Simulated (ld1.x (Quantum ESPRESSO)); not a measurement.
**Changing the settings of a TM potential for Ac**

One potential is built and tested. Then one design choice at a time is changed, to learn what it costs or gains.

Method: ld1.x (Quantum ESPRESSO) 7.5, PBE, scalar-relativistic.

7 further runs of the same task are left out: 4 that didn't finish, 3 set aside as unsound or not needed.

### Step 1. Settings

Typed settings, in words:

* element: actinium (Ac, Z = 89)
* type: norm-conserving Troullier–Martins (Kleinman–Bylander form)
* frozen core: [Rn]
* valence charge: 3
* reference configuration: 5f0 6d1 7s1 7p1
* partial waves: 7p (bound): rc 4.20 bohr; 6d (bound): rc 4.20 bohr; 5f (bound, empty): rc 1.80 bohr; 7s (bound): rc 4.05 bohr
* local potential: the s channel
* core correction: a·sin(br)/r model core inside 1.50 bohr

The outer shells as boxes (Hund's rule for the drawing; the calculation is spin-unpolarised):

```
[Rn] core
5f [  ][  ][  ][  ][  ][  ][  ]
6d [↑ ][  ][  ][  ][  ]
7s [↑ ]
7p [↑ ][  ][  ]
```

An earlier all-electron run gives the scale for the radii.

All-electron outer shells of the reference configuration (PBE, scalar-relativistic, ld1.x):

```tsv
shell	level (eV)	outermost node (bohr)	outermost maximum (bohr)
6s	-41.90	0.84	1.45
6p	-21.40	0.95	1.75
7s	-4.69	1.90	3.71
6d	-3.19	1.17	2.58
7p	-1.77	2.38	5.14
5f	-1.17	0.47	1.27
```

### Step 2. Generation of the first potential

Contents of Ac.in:

```
 &input
   title='Ac', zed=89., rel=1, dft='PBE', iswitch=3,
   config='[Rn] 5f0 6d1 7s1 7p1',
   nld=4, rlderiv=4.55, eminld=-2.0, emaxld=5.0, deld=0.02
 /
 &inputp
   pseudotype=2, tm=.true., lloc=0,
   nlcc=.true., rcore=1.50,
   file_pseudopw='Ac.UPF', file_wfcaegen='ae.wfc', file_wfcncgen='nc.wfc', file_beta='beta', file_chi='chi'
 /
4
7P  2  1   1.00   0.00  4.20  4.20  0.0
6D  3  2   1.00   0.00  4.20  4.20  0.0
5F  4  3   0.00   0.00  1.80  1.80  0.0
7S  1  0   1.00   0.00  4.05  4.05  0.0
 &test
   configts(1)='5f0 6d1 7s1 7p1'
 /
```

On the command line:

```sh
$ ld1.x < Ac.in > Ac.out
```

The output, Ac.out (without the banner and most projector matrices):

```text
     Program LD1 v.7.5
     --------------------------- All-electron run ----------------------------

     Ac
     scalar relativistic calculation

     atomic number is 89.00
     dft =PBE   lsd =0 sic =0 latt =0  beta=0.20 tr2=1.0E-14
     Exchange-correlation= PBE
                           (   1   4   3   4   0   0   0)
     mesh =1289 r(mesh) = 100.62127 a.u. xmin = -7.00 dx = 0.01250
     1 Ry =  13.60569312 eV, c = 137.03599908

     n l     nl                  e(Ry)          e(Ha)          e(eV)
     1 0     1S 1( 2.00)     -7873.6154     -3936.8077   -107125.9954
     2 0     2S 1( 2.00)     -1453.5909      -726.7954    -19777.1117
     2 1     2P 1( 6.00)     -1220.0238      -610.0119    -16599.2697
     3 0     3S 1( 2.00)      -362.5519      -181.2760     -4932.7703
     3 1     3P 1( 6.00)      -297.1749      -148.5875     -4043.2708
     4 0     4S 1( 2.00)       -90.1605       -45.0803     -1226.6967
     4 1     4P 1( 6.00)       -68.7884       -34.3942      -935.9135
     3 2     3D 1(10.00)      -237.7201      -118.8600     -3234.3465
     5 0     5S 1( 2.00)       -19.4120        -9.7060      -264.1139
     5 1     5P 1( 6.00)       -12.9696        -6.4848      -176.4601
     4 2     4D 1(10.00)       -46.3467       -23.1734      -630.5791
     6 0     6S 1( 2.00)        -3.0798        -1.5399       -41.9021
     5 2     5D 1(10.00)        -5.9865        -2.9932       -81.4501
     4 3     4F 1(14.00)       -22.2036       -11.1018      -302.0947
     6 1     6P 1( 6.00)        -1.5730        -0.7865       -21.4023
     5 3     5F 1( 0.00)        -0.0860        -0.0430        -1.1705
     6 2     6D 1( 1.00)        -0.2347        -0.1173        -3.1932
     7 0     7S 1( 1.00)        -0.3447        -0.1724        -4.6899
     7 1     7P 1( 1.00)        -0.1303        -0.0651        -1.7727

     final scf error:  7.6E-15 reached in  31 iterations

     Etot =  -51407.553483 Ry,  -25703.776742 Ha, -699435.396900 eV

     Ekin =   59735.128976 Ry,   29867.564488 Ha,  812737.833509 eV
     Encl = -129515.658418 Ry,  -64757.829209 Ha,-1762150.303057 eV
     Eh   =   19262.474613 Ry,    9631.237306 Ha,  262079.318367 eV
     Exc  =    -889.498654 Ry,    -444.749327 Ha,  -12102.245719 eV

     normalization and overlap integrals

     s(1S/1S) =  1.000000  <r> =   0.0143  <r2> =    0.0003  r(max) =   0.0086
     s(2S/2S) =  1.000000  <r> =   0.0602  <r2> =    0.0043  r(max) =   0.0510
     s(2P/2P) =  1.000000  <r> =   0.0556  <r2> =    0.0038  r(max) =   0.0428
     s(3S/3S) =  1.000000  <r> =   0.1552  <r2> =    0.0276  r(max) =   0.1439
     s(3P/3P) =  1.000000  <r> =   0.1588  <r2> =    0.0293  r(max) =   0.1457
     s(4S/4S) =  1.000000  <r> =   0.3376  <r2> =    0.1286  r(max) =   0.3203
     s(4P/4P) =  1.000000  <r> =   0.3625  <r2> =    0.1492  r(max) =   0.3409
     s(3D/3D) =  1.000000  <r> =   0.1442  <r2> =    0.0243  r(max) =   0.1193
     s(5S/5S) =  1.000000  <r> =   0.7139  <r2> =    0.5696  r(max) =   0.6780
     s(5P/5P) =  1.000000  <r> =   0.8046  <r2> =    0.7266  r(max) =   0.7493
     s(4D/4D) =  1.000000  <r> =   0.3773  <r2> =    0.1639  r(max) =   0.3452
     s(6S/6S) =  1.000000  <r> =   1.5987  <r2> =    2.8544  r(max) =   1.4533
     s(5D/5D) =  1.000000  <r> =   0.9606  <r2> =    1.0494  r(max) =   0.8597
     s(4F/4F) =  1.000000  <r> =   0.3787  <r2> =    0.1688  r(max) =   0.3009
     s(6P/6P) =  1.000000  <r> =   1.9688  <r2> =    4.3601  r(max) =   1.7531
     s(5F/5F) =  1.000000  <r> =   2.0349  <r2> =    5.7221  r(max) =   1.2666
     s(6D/6D) =  1.000000  <r> =   3.4040  <r2> =   13.7241  r(max) =   2.5828
     s(7S/7S) =  1.000000  <r> =   4.2587  <r2> =   20.4329  r(max) =   3.7112
     s(7P/7P) =  1.000000  <r> =   6.0400  <r2> =   41.3928  r(max) =   5.1365

     ------------------------ End of All-electron run ------------------------

     --------------------- Generating NC pseudopotential ---------------------

      Generating local pot.: lloc=0, matching radius rcloc =   4.0500

      Computing core charge for nlcc:

       r > 1.51 : true rho core
       r < 1.51 : rho core = a sin(br)/r    a=   8.24  b=   1.57

      Integrated core pseudo-charge :  14.52

      Wfc   7P  rcut= 4.205  Using Troullier-Martins method

      Wfc   6D  rcut= 4.205  Using Troullier-Martins method

      Wfc   5F  rcut= 1.797  Using Troullier-Martins method

     ------------------- End of pseudopotential generation -------------------

     [... the all-electron block is printed once more ...]


     Computing logarithmic derivative in   4.56142
     Computing logarithmic derivative in   4.56142
     Computing the partial wave expansion
       no projector for channel:   0
     R is outside the sphere for l=    1 j= 0.00
     R is outside the sphere for l=    2 j= 0.00
     R is outside the sphere for l=    3 j= 0.00

     ---------------------- Testing the pseudopotential ----------------------

     Ac
     scalar relativistic calculation

     atomic number is 89.00   valence charge is  3.00
     dft =PBE   lsd =0 sic =0 latt =0  beta=0.20 tr2=1.0E-14
     mesh =1289 r(mesh) = 100.62127 xmin = -7.00 dx = 0.01250

     n l     nl             e AE (Ry)        e PS (Ry)    De AE-PS (Ry)
     4 3     5F   1( 0.00)       -0.08603       -0.08601       -0.00001
     3 2     6D   1( 1.00)       -0.23470       -0.23470        0.00000
     1 0     7S   1( 1.00)       -0.34470       -0.34470        0.00000
     2 1     7P   1( 1.00)       -0.13029       -0.13029       -0.00000

     eps = 2.7E-15  iter =  7

     Etot =  -51407.553483 Ry,  -25703.776742 Ha, -699435.396900 eV
     Etotps =   -18.656988 Ry,      -9.328494 Ha,    -253.841253 eV

     Ekin =       1.402611 Ry,       0.701305 Ha,      19.083493 eV
     Encl =      -3.498660 Ry,      -1.749330 Ha,     -47.601698 eV
     Ehrt =       1.782625 Ry,       0.891313 Ha,      24.253849 eV
     Ecxc =     -17.461204 Ry,      -8.730602 Ha,    -237.571784 eV
     (Ecc =     -16.305411 Ry,      -8.152706 Ha,    -221.846421 eV)
     Epseu=      -0.882359 Ry,      -0.441180 Ha,     -12.005112 eV

     ---------------------- End of pseudopotential test ----------------------
```

Run time: 3.4 s. Hardware: 1 thread of Intel Xeon Platinum 8488C, shared host. (Generation and the later configuration tests together.)

Partial waves on a coarse radial grid (AE all-electron, PS pseudo):

| r (bohr) | 6d AE | 6d PS |
| --- | --- | --- |
| 0.210 | 0.1013 | 0.0016 |
| 0.420 | 0.0299 | 0.0127 |
| 0.630 | -0.2286 | 0.0405 |
| 0.840 | -0.2455 | 0.0887 |
| 1.050 | -0.1046 | 0.1565 |
| 1.260 | 0.0797 | 0.2385 |
| 1.470 | 0.2493 | 0.3262 |
| 1.680 | 0.3836 | 0.4103 |
| 1.890 | 0.4795 | 0.4823 |
| 2.100 | 0.5412 | 0.5367 |
| 2.310 | 0.5754 | 0.5713 |
| 2.520 | 0.5887 | 0.5871 |
| 2.730 | 0.5869 | 0.5873 |
| 2.940 | 0.5747 | 0.5758 |
| 3.150 | 0.5556 | 0.5565 |
| 3.360 | 0.5321 | 0.5326 |
| 3.570 | 0.5061 | 0.5063 |
| 3.780 | 0.4788 | 0.4789 |
| 3.990 | 0.4511 | 0.4511 |
| 4.200 | 0.4234 | 0.4234 |
| 4.410 | 0.3961 | 0.3961 |
| 4.620 | 0.3695 | 0.3695 |
| 4.830 | 0.3438 | 0.3438 |
| 5.040 | 0.3190 | 0.3190 |
| 5.250 | 0.2954 | 0.2954 |
| 5.460 | 0.2729 | 0.2729 |

### Step 3. Configuration tests

Contents of Ac.test.in:

```
 &input
   title='Ac', zed=89., rel=1, dft='PBE', iswitch=2,
   config='[Rn] 5f0 6d1 7s1 7p1'
 /
 &test
   file_pseudo='Ac.UPF', nconf=8,
   configts(1)='5f0 6d1 7s1 7p1',
   configts(2)='5f0 6d1 7s2 7p0',
   configts(3)='5f0 6d1 7s1 7p0',
   configts(4)='5f0 6d1 7s0 7p0',
   configts(5)='5f0 6d1 7s0 7p1',
   configts(6)='5f1 6d1 7s0 7p0',
   configts(7)='5f0 6d0 7s2 7p0',
   configts(8)='5f0 6d1.5 7s1.5 7p0'
 /
```

On the command line:

```sh
$ ld1.x < Ac.test.in > Ac.test.out
```

Ac.test.out, the pseudopotential blocks, each with the warnings that came before it:

```text
     ---------------------- Testing the pseudopotential ----------------------

     Ac
     scalar relativistic calculation

     atomic number is 89.00   valence charge is  3.00
     dft =PBE   lsd =0 sic =0 latt =0  beta=0.20 tr2=1.0E-14
     mesh =1289 r(mesh) = 100.62127 xmin = -7.00 dx = 0.01250

     n l     nl             e AE (Ry)        e PS (Ry)    De AE-PS (Ry)
     4 3     5F   1( 0.00)       -0.08603       -0.08601       -0.00001
     3 2     6D   1( 1.00)       -0.23470       -0.23470        0.00000
     1 0     7S   1( 1.00)       -0.34470       -0.34470        0.00000
     2 1     7P   1( 1.00)       -0.13029       -0.13029       -0.00000

     eps = 2.5E-15  iter =  7

     Etot =  -51407.553483 Ry,  -25703.776742 Ha, -699435.396900 eV
     Etotps =   -18.656988 Ry,      -9.328494 Ha,    -253.841253 eV

     Ekin =       1.402611 Ry,       0.701305 Ha,      19.083493 eV
     Encl =      -3.498660 Ry,      -1.749330 Ha,     -47.601698 eV
     Ehrt =       1.782625 Ry,       0.891313 Ha,      24.253849 eV
     Ecxc =     -17.461204 Ry,      -8.730602 Ha,    -237.571784 eV
     (Ecc =     -16.305411 Ry,      -8.152706 Ha,    -221.846421 eV)
     Epseu=      -0.882359 Ry,      -0.441180 Ha,     -12.005112 eV

     ---------------------- End of pseudopotential test ----------------------

     ---------------------- Testing the pseudopotential ----------------------

     Ac
     scalar relativistic calculation

     atomic number is 89.00   valence charge is  3.00
     dft =PBE   lsd =0 sic =0 latt =0  beta=0.20 tr2=1.0E-14
     mesh =1289 r(mesh) = 100.62127 xmin = -7.00 dx = 0.01250

     n l     nl             e AE (Ry)        e PS (Ry)    De AE-PS (Ry)
     4 3     5F   1( 0.00)        0.00119        0.00036        0.00083
     3 2     6D   1( 1.00)       -0.16552       -0.16384       -0.00168
     1 0     7S   1( 2.00)       -0.28994       -0.28949       -0.00045
     2 1     7P   1( 0.00)       -0.08705       -0.08799        0.00094

     eps = 5.6E-16  iter =  7

     Etot =  -51407.762214 Ry,  -25703.881107 Ha, -699438.236826 eV
     Etotps =   -18.864995 Ry,      -9.432498 Ha,    -256.671336 eV
     dEtot_ae =      -0.208731 Ry
     dEtot_ps =      -0.208007 Ry,   Delta E=      -0.000723 Ry

     Ekin =       1.321073 Ry,       0.660537 Ha,      17.974118 eV
     Encl =      -3.751089 Ry,      -1.875545 Ha,     -51.036168 eV
     Ehrt =       1.975521 Ry,       0.987760 Ha,      26.878326 eV
     Ecxc =     -17.565939 Ry,      -8.782969 Ha,    -238.996773 eV
     (Ecc =     -16.305411 Ry,      -8.152706 Ha,    -221.846421 eV)
     Epseu=      -0.844561 Ry,      -0.422281 Ha,     -11.490840 eV

     ---------------------- End of pseudopotential test ----------------------

     ---------------------- Testing the pseudopotential ----------------------

     Ac
     scalar relativistic calculation

     atomic number is 89.00   valence charge is  3.00
     dft =PBE   lsd =0 sic =0 latt =0  beta=0.20 tr2=1.0E-14
     mesh =1289 r(mesh) = 100.62127 xmin = -7.00 dx = 0.01250

     n l     nl             e AE (Ry)        e PS (Ry)    De AE-PS (Ry)
     4 3     5F   1( 0.00)       -0.41127       -0.40553       -0.00574  !
     3 2     6D   1( 1.00)       -0.54736       -0.54564       -0.00172
     1 0     7S   1( 1.00)       -0.63738       -0.63727       -0.00010
     2 1     7P   1( 0.00)       -0.37786       -0.37874        0.00088

     eps = 5.6E-15  iter =  7

     Etot =  -51407.302174 Ry,  -25703.651087 Ha, -699431.977665 eV
     Etotps =   -18.405320 Ry,      -9.202660 Ha,    -250.417137 eV
     dEtot_ae =       0.251309 Ry
     dEtot_ps =       0.251668 Ry,   Delta E=      -0.000359 Ry

     Ekin =       1.361039 Ry,       0.680520 Ha,      18.517883 eV
     Encl =      -2.463176 Ry,      -1.231588 Ha,     -33.513217 eV
     Ehrt =       0.993390 Ry,       0.496695 Ha,      13.515754 eV
     Ecxc =     -17.281133 Ry,      -8.640567 Ha,    -235.121798 eV
     (Ecc =     -16.305411 Ry,      -8.152706 Ha,    -221.846421 eV)
     Epseu=      -1.015440 Ry,      -0.507720 Ha,     -13.815759 eV

     ---------------------- End of pseudopotential test ----------------------

     ---------------------- Testing the pseudopotential ----------------------

     Ac
     scalar relativistic calculation

     atomic number is 89.00   valence charge is  3.00
     dft =PBE   lsd =0 sic =0 latt =0  beta=0.20 tr2=1.0E-14
     mesh =1289 r(mesh) = 100.62127 xmin = -7.00 dx = 0.01250

     n l     nl             e AE (Ry)        e PS (Ry)    De AE-PS (Ry)
     4 3     5F   1( 0.00)       -0.89156       -0.89346        0.00189
     3 2     6D   1( 1.00)       -0.98186       -0.98598        0.00413
     1 0     7S   1( 0.00)       -1.02311       -1.02809        0.00498
     2 1     7P   1( 0.00)       -0.70823       -0.71354        0.00531  !

     eps = 4.2E-18  iter =  7

     Etot =  -51406.475331 Ry,  -25703.237666 Ha, -699420.727891 eV
     Etotps =   -17.576356 Ry,      -8.788178 Ha,    -239.138503 eV
     dEtot_ae =       1.078152 Ry
     dEtot_ps =       1.080632 Ry,   Delta E=      -0.002480 Ry

     Ekin =       1.321432 Ry,       0.660716 Ha,      17.979000 eV
     Encl =      -1.072323 Ry,      -0.536162 Ha,     -14.589701 eV
     Ehrt =       0.303699 Ry,       0.151850 Ha,       4.132039 eV
     Ecxc =     -16.950265 Ry,      -8.475133 Ha,    -230.620108 eV
     (Ecc =     -16.305411 Ry,      -8.152706 Ha,    -221.846421 eV)
     Epseu=      -1.178899 Ry,      -0.589449 Ha,     -16.039734 eV

     ---------------------- End of pseudopotential test ----------------------

     ---------------------- Testing the pseudopotential ----------------------

     Ac
     scalar relativistic calculation

     atomic number is 89.00   valence charge is  3.00
     dft =PBE   lsd =0 sic =0 latt =0  beta=0.20 tr2=1.0E-14
     mesh =1289 r(mesh) = 100.62127 xmin = -7.00 dx = 0.01250

     n l     nl             e AE (Ry)        e PS (Ry)    De AE-PS (Ry)
     4 3     5F   1( 0.00)       -0.49798       -0.49940        0.00142
     3 2     6D   1( 1.00)       -0.61364       -0.61520        0.00157
     1 0     7S   1( 0.00)       -0.68941       -0.69063        0.00122
     2 1     7P   1( 1.00)       -0.42600       -0.42574       -0.00027

     eps = 3.7E-15  iter =  7

     Etot =  -51407.040506 Ry,  -25703.520253 Ha, -699428.417490 eV
     Etotps =   -18.143454 Ry,      -9.071727 Ha,    -246.854269 eV
     dEtot_ae =       0.512977 Ry
     dEtot_ps =       0.513534 Ry,   Delta E=      -0.000557 Ry

     Ekin =       1.433790 Ry,       0.716895 Ha,      19.507709 eV
     Encl =      -2.268451 Ry,      -1.134225 Ha,     -30.863845 eV
     Ehrt =       0.865975 Ry,       0.432988 Ha,      11.782193 eV
     Ecxc =     -17.169692 Ry,      -8.584846 Ha,    -233.605561 eV
     (Ecc =     -16.305411 Ry,      -8.152706 Ha,    -221.846421 eV)
     Epseu=      -1.005077 Ry,      -0.502538 Ha,     -13.674765 eV

     ---------------------- End of pseudopotential test ----------------------

     BEWARE! Errors in PS-KS equations
     ---------------------- Testing the pseudopotential ----------------------

     Ac
     scalar relativistic calculation

     atomic number is 89.00   valence charge is  3.00
     dft =PBE   lsd =0 sic =0 latt =0  beta=0.20 tr2=1.0E-14
     mesh =1289 r(mesh) = 100.62127 xmin = -7.00 dx = 0.01250

     n l     nl             e AE (Ry)        e PS (Ry)    De AE-PS (Ry)
     4 3     5F   1( 1.00)       -0.22405       -0.19084       -0.03321  !
     3 2     6D   1( 1.00)       -0.45173       -0.45488        0.00315
     1 0     7S   1( 0.00)       -0.57079       -0.58611        0.01532  !
     2 1     7P   1( 0.00)       -0.33944       -0.35562        0.01618  !

     eps = 8.9E-15  iter = 12

     Etot =  -51407.010541 Ry,  -25703.505270 Ha, -699428.009790 eV
     Etotps =   -18.074654 Ry,      -9.037327 Ha,    -245.918202 eV
     dEtot_ae =       0.542943 Ry
     dEtot_ps =       0.582334 Ry,   Delta E=      -0.039391 Ry

     Ekin =       6.267369 Ry,       3.133685 Ha,      85.271905 eV
     Encl =      -1.358850 Ry,      -0.679425 Ha,     -18.488097 eV
     Ehrt =       1.171161 Ry,       0.585581 Ha,      15.934464 eV
     Ecxc =     -17.804771 Ry,      -8.902385 Ha,    -242.246247 eV
     (Ecc =     -16.305411 Ry,      -8.152706 Ha,    -221.846421 eV)
     Epseu=      -6.349565 Ry,      -3.174782 Ha,     -86.390226 eV

     ---------------------- End of pseudopotential test ----------------------

     ---------------------- Testing the pseudopotential ----------------------

     Ac
     scalar relativistic calculation

     atomic number is 89.00   valence charge is  3.00
     dft =PBE   lsd =0 sic =0 latt =0  beta=0.20 tr2=1.0E-14
     mesh =1289 r(mesh) = 100.62127 xmin = -7.00 dx = 0.01250

     n l     nl             e AE (Ry)        e PS (Ry)    De AE-PS (Ry)
     4 3     5F   1( 0.00)       -0.49640       -0.51625        0.01985  !
     3 2     6D   1( 0.00)       -0.60395       -0.60997        0.00602  !
     1 0     7S   1( 2.00)       -0.68132       -0.68194        0.00062
     2 1     7P   1( 0.00)       -0.40755       -0.40703       -0.00052

     eps = 2.3E-16  iter =  8

     Etot =  -51407.385672 Ry,  -25703.692836 Ha, -699433.113714 eV
     Etotps =   -18.487338 Ry,      -9.243669 Ha,    -251.533051 eV
     dEtot_ae =       0.167811 Ry
     dEtot_ps =       0.169650 Ry,   Delta E=      -0.001839 Ry

     Ekin =       0.395422 Ry,       0.197711 Ha,       5.379992 eV
     Encl =      -2.705635 Ry,      -1.352817 Ha,     -36.812036 eV
     Ehrt =       0.912954 Ry,       0.456477 Ha,      12.421366 eV
     Ecxc =     -17.090079 Ry,      -8.545040 Ha,    -232.522374 eV
     (Ecc =     -16.305411 Ry,      -8.152706 Ha,    -221.846421 eV)

     ---------------------- End of pseudopotential test ----------------------

     ---------------------- Testing the pseudopotential ----------------------

     Ac
     scalar relativistic calculation

     atomic number is 89.00   valence charge is  3.00
     dft =PBE   lsd =0 sic =0 latt =0  beta=0.20 tr2=1.0E-14
     mesh =1289 r(mesh) = 100.62127 xmin = -7.00 dx = 0.01250

     n l     nl             e AE (Ry)        e PS (Ry)    De AE-PS (Ry)
     4 3     5F   1( 0.00)        0.00119        0.00036        0.00083
     3 2     6D   1( 1.50)       -0.14948       -0.14652       -0.00296
     1 0     7S   1( 1.50)       -0.27809       -0.27832        0.00022
     2 1     7P   1( 0.00)       -0.08201       -0.08394        0.00193

     eps = 8.6E-15  iter = 11

     Etot =  -51407.699073 Ry,  -25703.849536 Ha, -699437.377741 eV
     Etotps =   -18.800590 Ry,      -9.400295 Ha,    -255.795058 eV
     dEtot_ae =      -0.145589 Ry
     dEtot_ps =      -0.143602 Ry,   Delta E=      -0.001987 Ry

     Ekin =       1.684249 Ry,       0.842124 Ha,      22.915375 eV
     Encl =      -3.658780 Ry,      -1.829390 Ha,     -49.780239 eV
     Ehrt =       2.008401 Ry,       1.004201 Ha,      27.325694 eV
     Ecxc =     -17.627935 Ry,      -8.813967 Ha,    -239.840270 eV
     (Ecc =     -16.305411 Ry,      -8.152706 Ha,    -221.846421 eV)
     Epseu=      -1.206526 Ry,      -0.603263 Ha,     -16.415618 eV

     ---------------------- End of pseudopotential test ----------------------
```

1 test gave no usable energy difference (5f1 6d1 7s0 7p0).

Excitation and ionisation energies from 5f0 6d1 7s1 7p1, with the error of the potential.

| valence configuration | charge | ΔE all-electron (eV) | error AE − PS (meV) |
| --- | --- | --- | --- |
| 5f0 6d1 7s2 7p0 | 0 | -2.840 | -9.8 |
| 5f0 6d1 7s1 7p0 | +1 | 3.419 | -4.9 |
| 5f0 6d1 7s0 7p0 | +2 | 14.669 | -34 |
| 5f0 6d1 7s0 7p1 | +1 | 6.979 | -7.6 |
| 5f0 6d0 7s2 7p0 | +1 | 2.283 | -25 |
| 5f0 6d1.5 7s1.5 7p0 | 0 | -1.981 | -27 |

(Part 1 of 2 ends here.)
